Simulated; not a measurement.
# ZrH2: the cost of one run

Computed with an electronic-structure code (DFT PBE, scalar-relativistic, plane waves, PAW, unless a step's input says otherwise).

### 1 The structure to begin with

It takes space group R3m (No. 160, trigonal). The conventional cell has a = 4.050 Å, b = 4.050 Å, c = 8.166 Å, α = 90.00°, β = 90.00°, γ = 120.00°. Around Zr (site symmetry 3m) lie 1 H at 1.62 Å. Around H (site symmetry 3m) lie 1 H at 0.92 Å.

Structure file:

```
Zr H
1.0
     2.02481    1.16903    2.72186
    -2.02481    1.16903    2.72186
     0.00000   -2.33805    2.72186
Zr H
1 2
Direct
  0.13537 0.13537 0.13537
  0.82318 0.82318 0.82318
  0.93641 0.93641 0.93641
```

Recipe of the guess: random cell by space group and Wyckoff sites (R3m, No. 160). Its size is a rough estimate.

### 2 A first look at the guess

File input.yaml:

```yaml
crystal:
  lattice:
    - [2.02481123, 1.16902531, 2.72185989]
    - [-2.02481123, 1.16902531, 2.72185989]
    - [0.0, -2.33805061, 2.72185989]
  atoms:
    - { symbol: Zr, position: [0.13537045, 0.13537045, 0.13537045] }
    - { symbol: H, position: [0.82317805, 0.82317805, 0.82317805] }
    - { symbol: H, position: [0.93641215, 0.93641215, 0.93641215] }
basis:
  ecutwfc: 420
kpoints:
  mp_grid: { grid: [6, 6, 6] }
hamiltonian:
  xc: pbe
scf:
  occupations: { method: gaussian, width: 0.1 }
  lower_state_search: "off"
output:
  forces: true
  stress: true
  eigenvalues: true
```

Run with:

```sh
dft run input.yaml --threads 1 --pin off --max-ram 2560MiB --backend cpu --events-out ev --progress --plain --runs-dir out
```

**Question.** How long does this run take on 1 thread of Arm Neoverse V1, shared host, and how much memory does it need?

About 1.4 s, with a peak of 0.28 GiB.
